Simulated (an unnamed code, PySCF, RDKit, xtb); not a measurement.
**Solving C2H8AlB, step by step**

Task: start from the formula C2H8AlB, draw up candidate structures, narrow them down in stages, and characterise the one that lies lowest at 298.15 K.

The funnel: GFN2-xTB relaxations, single points with a density functional, relaxations at B3LYP/6-31G*, harmonic vibrations, and a last energy at a higher level. All values are calculated.

4 further runs of the same task are left out: 4 set aside as unsound or not needed.

### 1 Drawing up candidates

All bonding patterns within simple valence rules are listed by program: one Lewis structure each, at most two rings and one unusual centre or charged pair. O–O, O–halogen and N–halogen bonds and N–N–N chains are not drawn. That gives 25 candidates.

c039 CC[BH][AlH2]; c041 C[BH-](C)[AlH+]; c067 [BH+][AlH2-][CH2]C; c092 C[B](C)[AlH2]; c189 CC[B+][AlH3-]; c202 C[B+][AlH2-][CH3]; c211 BC[CH2][AlH2]; c228 [BH+][AlH-]([CH3])[CH3]; c367 C[BH2-][CH+][AlH2]; c547 C[BH2-][Al+][CH3]; c566 [BH3-][CH+][CH2][AlH2]; c567 [CH2+][BH2-][CH2][AlH2]; c602 B[CH2][AlH][CH3]; c690 [BH2][Al]([CH3])[CH3]; c700 C[CH+][BH2-][AlH2]; c743 [BH2][AlH][CH2]C; c748 [BH3-][CH+][AlH][CH3]; c756 [BH3-][Al+][CH2]C; c773 [BH3-][C+](C)[AlH2]; c803 B[C@H](C)[AlH2]; c829 CB[CH2][AlH2]; c870 CC[BH2-][AlH+]; c972 [CH2+][B@H-](C)[AlH2]; c974 C[BH][AlH][CH3]; c996 [CH2+][BH2-][AlH][CH3].

Candidates are built by distance geometry, with a force field where one applies, in up to four conformers (letters a to d).

### 2 First filter: tight binding

All 43 starts are relaxed the same way. One of them, c039a (enumerated, embedded by distance geometry and UFF), in full:

The input, start.xyz:

```xyz
12
c039a
C      2.890821     1.135716    -0.706001
C      1.637595     0.892778     0.136305
Al     0.261787    -1.186224    -1.940831
B      1.073303    -0.599445    -0.036817
H      3.281277     2.145148    -0.485721
H      2.647181     1.056151    -1.744635
H      3.663941     0.388145    -0.473928
H      1.900688     0.976517     1.200376
H      0.820966     1.590337    -0.144386
H      1.060229    -1.352077     0.782086
H      0.242452    -0.166593    -3.128442
H     -0.389260    -2.612810    -2.079606
```

Run with:

```bash
$ xtb start.xyz --gfn 2 --opt
```

Standard output, cut to the lines that bear on the results:

```text
* xtb version 6.7.1
[...]
          :  # basis functions                  30          :
[...]
          :  # electrons                        22          :
[...]
          :  Hamiltonian                  GFN2-xTB          :
[...]
          :  net charge                          0          :
          :  unpaired electrons                  0          :
[...]
   *** convergence criteria satisfied after 14 iterations ***
[...]
   *** GEOMETRY OPTIMIZATION CONVERGED AFTER 47 ITERATIONS ***
[...]
   *** convergence criteria satisfied after 3 iterations ***
[...]
         ::                     SUMMARY                     ::
         :::::::::::::::::::::::::::::::::::::::::::::::::::::
         :: total energy             -10.605547794082 Eh    ::
         :: gradient norm              0.000324528961 Eh/a0 ::
         :: HOMO-LUMO gap              1.942251875786 eV    ::
         ::.................................................::
         :: SCC energy               -10.740371795185 Eh    ::
         :: -> isotropic ES            0.038925869239 Eh    ::
         :: -> anisotropic ES          0.007975968449 Eh    ::
         :: -> anisotropic XC         -0.005169952931 Eh    ::
         :: -> dispersion             -0.005815343713 Eh    ::
         :: repulsion energy           0.134824001103 Eh    ::
         :: add. restraining           0.000000000000 Eh    ::
         :: total charge               0.000000000000 e     ::
         :::::::::::::::::::::::::::::::::::::::::::::::::::::
[...]
        11        2.0000           -0.3559531              -9.6860 (HOMO)
        12                         -0.2845767              -7.7437 (LUMO)
[...]
          | TOTAL ENERGY              -10.605547794082 Eh   |
          | GRADIENT NORM               0.000324528961 Eh/α |
          | HOMO-LUMO GAP               1.942251875786 eV   |
           -------------------------------------------------
[...]
```

### 3 Distinct minima at GFN2-xTB

43 of the 43 relaxations converged; 15 ended on a minimum already found. 28 distinct structures remain, the lowest 22 here:

```
label  start                   SMILES after     spin  energy (kcal/mol)           note
c829a  drawn                  CB[CH2][AlH2]  singlet                0.0               
c972a  drawn                  CB[CH2][AlH2]  singlet                0.0  bonds changed
c367a  drawn                  CB[CH2][AlH2]  singlet                0.3  bonds changed
c567c  drawn                  CB[CH2][AlH2]  singlet                1.0  bonds changed
c700b  drawn       [CH3][CH]1[BH2][AlH2]1 ‡  singlet                1.3  bonds changed
c567b  drawn    [CH2]1[BH2]2[AlH2][CH2]12 ‡  singlet                1.5  bonds changed
c566b  drawn    [CH2][CH]1[BH2][H][AlH2]1 ‡  singlet                7.2  bonds changed
c211c  drawn                  BC[CH2][AlH2]  singlet                7.6               
c566a  drawn  [CH2][CH]1[BH2]2[H][AlH2]21 ‡  singlet                8.0  bonds changed
c602b  drawn               B[CH2][AlH][CH3]  singlet                8.4               
c996c  drawn               B[CH2][AlH][CH3]  singlet                8.4  bonds changed
c211a  drawn                  BC[CH2][AlH2]  singlet                8.5               
c996a  drawn               B[CH2][AlH][CH3]  singlet                9.0  bonds changed
c870b  drawn                 CC[BH2-][AlH+]  singlet               16.2               
c756a  drawn              [BH3-][Al+][CH2]C  singlet               16.7               
c870a  drawn                 CC[BH2-][AlH+]  singlet               17.1               
c039a  drawn                   CC[BH][AlH2]  singlet               19.0               
c202a  drawn                  C[B](C)[AlH2]  singlet               19.5  bonds changed
c067a  drawn                   CC[BH][AlH2]  singlet               19.7  bonds changed
c092a  drawn                  C[B](C)[AlH2]  singlet               19.9               
c547a  drawn              C[BH2-][Al+][CH3]  singlet               21.3               
c041a  drawn                C[BH-](C)[AlH+]  singlet               25.6
```

‡ marks the bonded skeleton alone, with all bonds drawn single: no Lewis structure was assigned that passes a check against the bond lengths.

### 4 Screening with a density functional

A choice of the minima (the low ones first, few conformers of a pattern, up to a cap) and the lowest that fell apart get a single point at r2SCAN-D4/def2-SVP on the tight-binding geometry, and one at HF/STO-3G for comparison. The lowest singlets are also tried as triplets at the same geometry (label ending in t). Within 30 kcal/mol but not screened, among others: c367a, c567c, c996a, c092a, c547a, c041a, c974b, c974a, c228a. The first, c829a:

The input, input.yaml:

```yaml
basis:
  gaussian: {orbitals: def2-SVP}
crystal:
  periodic: [false, false, false]
  atoms:
    - symbol: C
      position_ang: [-0.478266, 0.846707, -2.484537]
    - symbol: C
      position_ang: [0.690917, 1.334162, -0.123868]
    - symbol: Al
      position_ang: [-0.455827, 0.043610, 0.894983]
    - symbol: B
      position_ang: [-0.246307, 1.810378, -1.251435]
    - symbol: H
      position_ang: [-0.588147, -0.184781, -2.135865]
    - symbol: H
      position_ang: [0.380565, 0.848308, -3.155095]
    - symbol: H
      position_ang: [-1.349569, 1.094098, -3.086481]
    - symbol: H
      position_ang: [-0.824156, 2.831017, -1.167441]
    - symbol: H
      position_ang: [1.523155, 0.703050, -0.468493]
    - symbol: H
      position_ang: [1.083845, 2.105005, 0.548707]
    - symbol: H
      position_ang: [-0.927075, -1.305284, 0.290676]
    - symbol: H
      position_ang: [-0.941238, 0.278451, 2.349685]
hamiltonian: {xc: r2scan, dispersion: d4}
scf: {lower_state_search: off}
```

Run with:

```bash
$ dft run input.yaml --threads 1 --pin off --max-ram 2610MiB --events-out events.jsonl --progress --plain --runs-dir runs
```

Standard output, cut to the lines that bear on the results:

```text
Warning: RAYON_NUM_THREADS=1 ignored (pool sized by the plan → 1); use --threads N
Functional definition: r2SCAN
  name "r2SCAN"
[...]
1127 factors; their error is unknown
[...]
mean field -9470.40128137 eV, -348.0308278219 hartree, gradient 2.0e-6 eV, S^2 0.000000; 0 other end points of the search recorded, 0 dependent functions left out
reference -9470.40129411 eV, -348.0308282900 hartree; 19, 19 occupied and 81, 81 virtual orbitals, 1127 factors
Total energy: -9470.45421022 eV, -348.0327729212 hartree
Checks for a lower state left out: stability, starts, cluster_reference, orbital_swaps, neighbouring_geometries, increment
```

Run time: 1.6 s. Hardware: 1 thread of Intel Xeon 6975P-C (Granite Rapids), shared host.

Relative energies in kcal/mol, each column from its lowest structure that stays in one piece:

```csv
label,SMILES,spin,GFN2-xTB,HF/STO-3G,r2SCAN-D4/def2-SVP
c972a,CB[CH2][AlH2],singlet,0.0,5.6,0.0
c829a,CB[CH2][AlH2],singlet,0.0,5.3,0.0
c602b,B[CH2][AlH][CH3],singlet,8.4,0.0,0.6
c996c,B[CH2][AlH][CH3],singlet,8.4,0.2,0.6
c567b,[CH2]1[BH2]2[AlH2][CH2]12 ‡,singlet,1.5,30.7,5.5
c566a,[CH2][CH]1[BH2]2[H][AlH2]21 ‡,singlet,8.0,55.1,15.6
c202a,C[B](C)[AlH2],singlet,19.5,27.0,17.6
c700b,[CH3][CH]1[BH2][AlH2]1 ‡,singlet,1.3,27.7,17.8
c566b,[CH2][CH]1[BH2][H][AlH2]1 ‡,singlet,7.2,59.4,19.3
c756a,[BH3-][Al+][CH2]C,singlet,16.7,24.4,22.6
c211c,BC[CH2][AlH2],singlet,7.6,25.2,24.1
c211a,BC[CH2][AlH2],singlet,8.5,29.4,29.6
c870b,CC[BH2-][AlH+],singlet,16.2,36.5,30.1
c870a,CC[BH2-][AlH+],singlet,17.1,36.7,30.9
c039a,CC[BH][AlH2],singlet,19.0,36.7,32.8
c067a,CC[BH][AlH2],singlet,19.7,40.8,34.1
c602bt,B[CH2][AlH][CH3],triplet,–,–,91.1
c972at,CB[CH2][AlH2],triplet,–,–,93.7
```

‡ marks the bonded skeleton alone, with all bonds drawn single: no Lewis structure was assigned that passes a check against the bond lengths.

Measured from c972a, GFN2-xTB misplaces c211a by 21 kcal/mol against r2SCAN-D4/def2-SVP, so minima dropped on its energies alone could hide the lowest isomer.

### 5 Third filter: density-functional geometries

6 candidates are relaxed at B3LYP/6-31G* (chosen among the lowest in one piece). The first, c972a:

The input, input.yaml:

```yaml
crystal:
  periodic: [false, false, false]
  atoms:
    - {symbol: C, position_ang: [-1.342438, 0.673618, -0.501205]}
    - {symbol: C, position_ang: [1.033147, 1.890688, -0.274661]}
    - {symbol: Al, position_ang: [-0.862573, -0.165156, -2.257630]}
    - {symbol: B, position_ang: [0.030757, 0.758094, 0.192252]}
    - {symbol: H, position_ang: [-1.745222, 1.647362, -0.817701]}
    - {symbol: H, position_ang: [-2.127352, 0.111306, 0.015609]}
    - {symbol: H, position_ang: [0.352869, -0.028873, 1.004401]}
    - {symbol: H, position_ang: [0.813174, 2.836601, 0.219700]}
    - {symbol: H, position_ang: [2.077908, 1.666265, -0.068483]}
    - {symbol: H, position_ang: [0.929998, 2.074353, -1.348202]}
    - {symbol: H, position_ang: [-1.183819, -1.631057, -2.650603]}
    - {symbol: H, position_ang: [-0.134168, 0.631423, -3.371663]}
basis:
  gaussian:
    orbitals: 6-31G_st_-spherical.json
hamiltonian:
  xc: {name: B3LYP}
scf:
  lower_state_search: "off"
relax:
  f_tol: 0.003
```

The basis set 6-31G* is read from a file made from the Basis Set Exchange's data (not shown).

Run with:

```bash
$ dft run input.yaml --threads 1 --pin off --max-ram 2610MiB --events-out events.jsonl --progress --plain --runs-dir runs
```

Standard output, cut to the lines that bear on the results:

```text
Warning: RAYON_NUM_THREADS=1 ignored (pool sized by the plan → 1); use --threads N
[...]
Functional definition: B3LYP
  name "B3LYP"
[...]
937 factors; integrals over basis functions are off by at most 4.8e-4 eV
[...]
mean field -9477.69549867 eV, -348.2988853635 hartree, gradient 4.5e-6 eV, S^2 0.000000; 0 other end points of the search recorded, 0 dependent functions left out
[...]
Atom 8 at     2.080723     1.626491    -0.298268 Å, force    -0.000969     0.000726     0.000006 eV/Å
Atom 9 at     0.828140     2.748660    -0.891830 Å, force     0.000442    -0.000808     0.000673 eV/Å
Atom 10 at    -1.172062    -1.934415    -2.266387 Å, force    -0.000446    -0.000052    -0.000061 eV/Å
Atom 11 at    -0.457316     0.320575    -3.676594 Å, force    -0.000155     0.000045    -0.000416 eV/Å
Dipole moment:    -0.127087     0.096992    -0.038036 e Å
Checks for a lower state left out: stability, starts, cluster_reference, orbital_swaps, neighbouring_geometries, increment
```

It took 62 s on 1 thread of Intel Xeon 6975P-C (Granite Rapids), shared host.

Energy change by step (eV): 0.0000, -0.1031, -0.1187, -0.1317, -0.1407, -0.1445, -0.1546, -0.1567, -0.1569, -0.1581, -0.1583, -0.1583, -0.1585, -0.1586, -0.1587, -0.1587, -0.1588, -0.1588, -0.1588, -0.1588, -0.1589, -0.1589, -0.1589.

After the run. Bond lengths: C1–Al3 1.984 Å, C1–B4 1.538 Å, C2–B4 1.576 Å, C1–H5 1.098 Å, C1–H6 1.098 Å, B4–H7 1.206 Å, C2–H8 1.102 Å, C2–H9 1.100 Å, C2–H10 1.097 Å, Al3–H11 1.590 Å, Al3–H12 1.591 Å. Some angles: Al3–C1–B4 107.3°, C1–B4–C2 124.0°, C1–Al3–H11 120.0°, C1–Al3–H12 120.0°, Al3–C1–H5 104.9°, Al3–C1–H6 103.2°, B4–C1–H5 114.5°, B4–C1–H6 114.0°, C1–B4–H7 118.4°, C2–B4–H7 117.6°.

### 6 Ranking at B3LYP/6-31G*

```csv
label,spin,r2SCAN-D4/def2-SVP (kcal/mol),"B3LYP/6-31G*, relaxed (kcal/mol)",time,note
c829a,singlet,0.0,0.0,72 s,same minimum as c972a
c972a,singlet,0.0,0.0,62 s,
c602b,singlet,0.6,0.8,2.1 min,
c996c,singlet,0.6,0.8,1.9 min,same minimum as c602b
c567b,singlet,5.5,10.7,41 s,rearranged to [H]1[AlH2]2[CH2]3[CH2][BH]132 ‡
c566a,singlet,15.6,16.8,27 s,rearranged to [CH2][CH]1[BH2][H][AlH2]1 ‡
```

‡ marks the bonded skeleton alone, with all bonds drawn single: no Lewis structure was assigned that passes a check against the bond lengths.

c829a: Bond lengths: C2–Al3 1.984 Å, C1–B4 1.576 Å, C2–B4 1.538 Å, C1–H5 1.097 Å, C1–H6 1.102 Å, C1–H7 1.100 Å, B4–H8 1.206 Å, C2–H9 1.098 Å, C2–H10 1.098 Å, Al3–H11 1.591 Å, Al3–H12 1.590 Å. Some angles: Al3–C2–B4 107.3°, C1–B4–C2 124.0°, C2–Al3–H11 120.0°, C2–Al3–H12 120.0°, Al3–C2–H9 104.9°, Al3–C2–H10 103.2°, B4–C2–H9 114.5°, B4–C2–H10 114.0°, C1–B4–H8 117.6°, C2–B4–H8 118.4°.

c972a: Bond lengths: C1–Al3 1.984 Å, C1–B4 1.538 Å, C2–B4 1.576 Å, C1–H5 1.098 Å, C1–H6 1.098 Å, B4–H7 1.206 Å, C2–H8 1.102 Å, C2–H9 1.100 Å, C2–H10 1.097 Å, Al3–H11 1.590 Å, Al3–H12 1.591 Å. Some angles: Al3–C1–B4 107.3°, C1–B4–C2 124.0°, C1–Al3–H11 120.0°, C1–Al3–H12 120.0°, Al3–C1–H5 104.9°, Al3–C1–H6 103.2°, B4–C1–H5 114.5°, B4–C1–H6 114.0°, C1–B4–H7 118.4°, C2–B4–H7 117.6°.

c602b: Bond lengths: C1–Al3 2.004 Å, C2–Al3 1.963 Å, C1–B4 1.521 Å, B4–H5 1.201 Å, B4–H6 1.201 Å, C1–H7 1.097 Å, C1–H8 1.097 Å, Al3–H9 1.593 Å, C2–H10 1.099 Å, C2–H11 1.099 Å, C2–H12 1.096 Å. Some angles: C1–Al3–C2 121.7°, Al3–C1–B4 104.8°, C1–Al3–H9 117.6°, C2–Al3–H9 120.6°, Al3–C1–H7 102.4°, Al3–C1–H8 103.3°, B4–C1–H7 115.9°, B4–C1–H8 115.9°, Al3–C2–H10 110.7°, Al3–C2–H11 110.9°.

c996c: Bond lengths: C1–Al3 2.004 Å, C2–Al3 1.963 Å, C1–B4 1.521 Å, C1–H5 1.097 Å, C1–H6 1.097 Å, B4–H7 1.201 Å, B4–H8 1.201 Å, Al3–H9 1.593 Å, C2–H10 1.096 Å, C2–H11 1.099 Å, C2–H12 1.099 Å. Some angles: C1–Al3–C2 121.7°, Al3–C1–B4 104.8°, C1–Al3–H9 117.6°, C2–Al3–H9 120.6°, Al3–C1–H5 103.3°, Al3–C1–H6 102.4°, B4–C1–H5 115.9°, B4–C1–H6 115.9°, Al3–C2–H10 113.5°, Al3–C2–H11 110.9°.

### 7 Are they minima? Harmonic frequencies

The lowest few in one piece go on as finalists (c566a drops out). Harmonic vibrations at B3LYP/6-31G* test each finalist and give the zero-point energy and the thermal terms. The first, c972a:

The input, input.yaml:

```yaml
crystal:
  periodic: [false, false, false]
  atoms:
    - {symbol: C, position_ang: [-1.294055, 0.753074, -0.721895]}
    - {symbol: C, position_ang: [1.069871, 2.017383, -0.111121]}
    - {symbol: Al, position_ang: [-0.934606, -0.363256, -2.322057]}
    - {symbol: B, position_ang: [0.021069, 0.854530, 0.068954]}
    - {symbol: H, position_ang: [-1.661115, 1.708402, -1.121031]}
    - {symbol: H, position_ang: [-2.086234, 0.199029, -0.201400]}
    - {symbol: H, position_ang: [0.294658, -0.029667, 0.841446]}
    - {symbol: H, position_ang: [1.153208, 2.563818, 0.841996]}
    - {symbol: H, position_ang: [2.080723, 1.626491, -0.298268]}
    - {symbol: H, position_ang: [0.828140, 2.748660, -0.891830]}
    - {symbol: H, position_ang: [-1.172062, -1.934415, -2.266387]}
    - {symbol: H, position_ang: [-0.457316, 0.320575, -3.676594]}
basis:
  gaussian:
    orbitals: 6-31G_st_-spherical.json
hamiltonian:
  xc: {name: B3LYP}
scf:
  lower_state_search: off
phonons: {}
```

The basis set 6-31G* is read from a file made from the Basis Set Exchange's data (not shown).

Run with:

```bash
$ dft run input.yaml --threads 1 --pin off --max-ram 2610MiB --events-out events.jsonl --progress --plain --runs-dir runs
```

Standard output, cut to the lines that bear on the results:

```text
Warning: RAYON_NUM_THREADS=1 ignored (pool sized by the plan → 1); use --threads N
[... 2 set-up lines as earlier in the session ...]
[...]
936 factors; integrals over basis functions are off by at most 5.8e-4 eV
[...]
mean field -9477.85439271 eV, -348.3047246117 hartree, gradient 3.5e-6 eV, S^2 0.000000; 0 other end points of the search recorded, 0 dependent functions left out
[...]
Atom 11 at    -0.457316     0.320575    -3.676594 Å, force    -0.000159     0.000043    -0.000433 eV/Å
Dipole moment:    -0.127086     0.096991    -0.038036 e Å
Vibrations: 65.29 87.53 111.76 184.84 335.78 453.33 554.33 581.97 643.80 778.43 783.16 792.45 881.75 916.80 994.61 1046.47 1099.36 1254.12 1369.93 1452.16 1494.96 1500.82 1928.56 1940.64 2576.84 3013.89 3032.16 3061.34 3098.42 3100.43 cm⁻¹, zero-point energy 2.426119 eV
Checks for a lower state left out: stability, starts, cluster_reference, orbital_swaps, neighbouring_geometries, increment
```

Wall time 2.1 min (1 thread of Intel Xeon 6975P-C (Granite Rapids), shared host).

### 8 Thermal terms of the finalists

At 298.15 K and 1 atm, ideal gas, rigid rotor and harmonic oscillator:

```csv
label,SMILES,spin,point group,lowest mode (cm⁻¹),zero-point (kcal/mol),G − E (kcal/mol)
c972a,CB[CH2][AlH2],singlet,C1,65,55.9,36.1
c602b,B[CH2][AlH][CH3],singlet,C1,36,56.4,35.9
c567b,[H]1[AlH2]2[CH2]3[CH2][BH]132 ‡,singlet,C1,157,57.3,39.4
```

Chiral structures get −RT ln 2 for their mirror image.

‡ marks the bonded skeleton alone, with all bonds drawn single: no Lewis structure was assigned that passes a check against the bond lengths.

### 9 Last filter: a higher level

Single points at CCSD(T)/def2-SVP + MP2/def2-TZVPP - MP2/def2-SVP on the refined geometries decide the order.

c972a, CCSD(T)/def2-SVP:

Edit input.yaml of step 7 so:

```diff
@@ -17,7 +17,5 @@
   gaussian:
-    orbitals: 6-31G_st_-spherical.json
-hamiltonian:
-  xc: {name: B3LYP}
-scf:
-  lower_state_search: off
-phonons: {}
+    orbitals: def2-SVP
+correlation:
+  method: ccsd_t
+  frozen_orbitals: {Al: 5, H: 0, C: 1, B: 1}
```

Run with:

```bash
$ dft run input.yaml --threads 1 --pin off --max-ram 2610MiB --events-out events.jsonl --progress --plain --runs-dir runs
```

Standard output, cut to the lines that bear on the results:

```text
Warning: RAYON_NUM_THREADS=1 ignored (pool sized by the plan → 1); use --threads N
Functional definition: HF
  name "HF"
[...]
1012 factors; integrals over basis functions are off by at most 1.2e-3 eV
[...]
mean field -9437.95472309 eV, -346.8384387981 hartree, gradient 4.1e-6 eV, S^2 0.000000; 0 other end points of the search recorded, 0 dependent functions left out
8 core orbitals not correlated: weight in the atoms' cores, before any rotation towards them, 1.000 or more for the frozen orbitals, at most 0.000 for the correlated occupied ones
reference -9437.95472309 eV, -346.8384387981 hartree; 11, 11 occupied and 81, 81 virtual orbitals, 1012 factors
second order -12.00680414 eV of doubles, -0.00000000 eV of singles
cycle   1  -13.12792687 eV  change    -1.1e0 eV  update   8.1e-2
[...]
cycle   9  -13.59028765 eV  change    5.6e-7 eV  update   2.0e-5
perturbative correction -0.38502384 eV, -0.0141493653 hartree
Total energy: -9451.93003458 eV, -347.3520220226 hartree
```

Run time: 15 s. Hardware: 1 thread of Intel Xeon 6975P-C (Granite Rapids), shared host.

### 10 c972a at MP2/def2-TZVPP

Edit input.yaml of step 9 so:

```diff
@@ -16,6 +16,3 @@
 basis:
-  gaussian:
-    orbitals: def2-SVP
-correlation:
-  method: ccsd_t
-  frozen_orbitals: {Al: 5, H: 0, C: 1, B: 1}
+  gaussian: {orbitals: def2-TZVPP}
+correlation: {method: mp2, frozen_orbitals: {Al: 5, H: 0, C: 1, B: 1}}
```

Run with:

```bash
$ dft run input.yaml --threads 1 --pin off --max-ram 2610MiB --events-out events.jsonl --progress --plain --runs-dir runs
```

Standard output, cut to the lines that bear on the results:

```text
Warning: RAYON_NUM_THREADS=1 ignored (pool sized by the plan → 1); use --threads N
[... 2 set-up lines as earlier in the session ...]
[...]
1416 factors; integrals over basis functions are off by at most 1.7e-3 eV
[...]
mean field -9443.32402763 eV, -347.0357571007 hartree, gradient 1.1e-6 eV, S^2 0.000000; 0 other end points of the search recorded, 0 dependent functions left out
8 core orbitals not correlated: weight in the atoms' cores, before any rotation towards them, 1.000 or more for the frozen orbitals, at most 0.000 for the correlated occupied ones
reference -9443.32402763 eV, -347.0357571007 hartree; 11, 11 occupied and 228, 228 virtual orbitals, 1416 factors
second order -14.69959096 eV of doubles, -0.00000000 eV of singles
Total energy: -9458.02361859 eV, -347.5759571046 hartree
```

Wall time 13 s (1 thread of Intel Xeon 6975P-C (Granite Rapids), shared host); peak memory 0.54 GiB.

(Continued in part 2 of 2.)
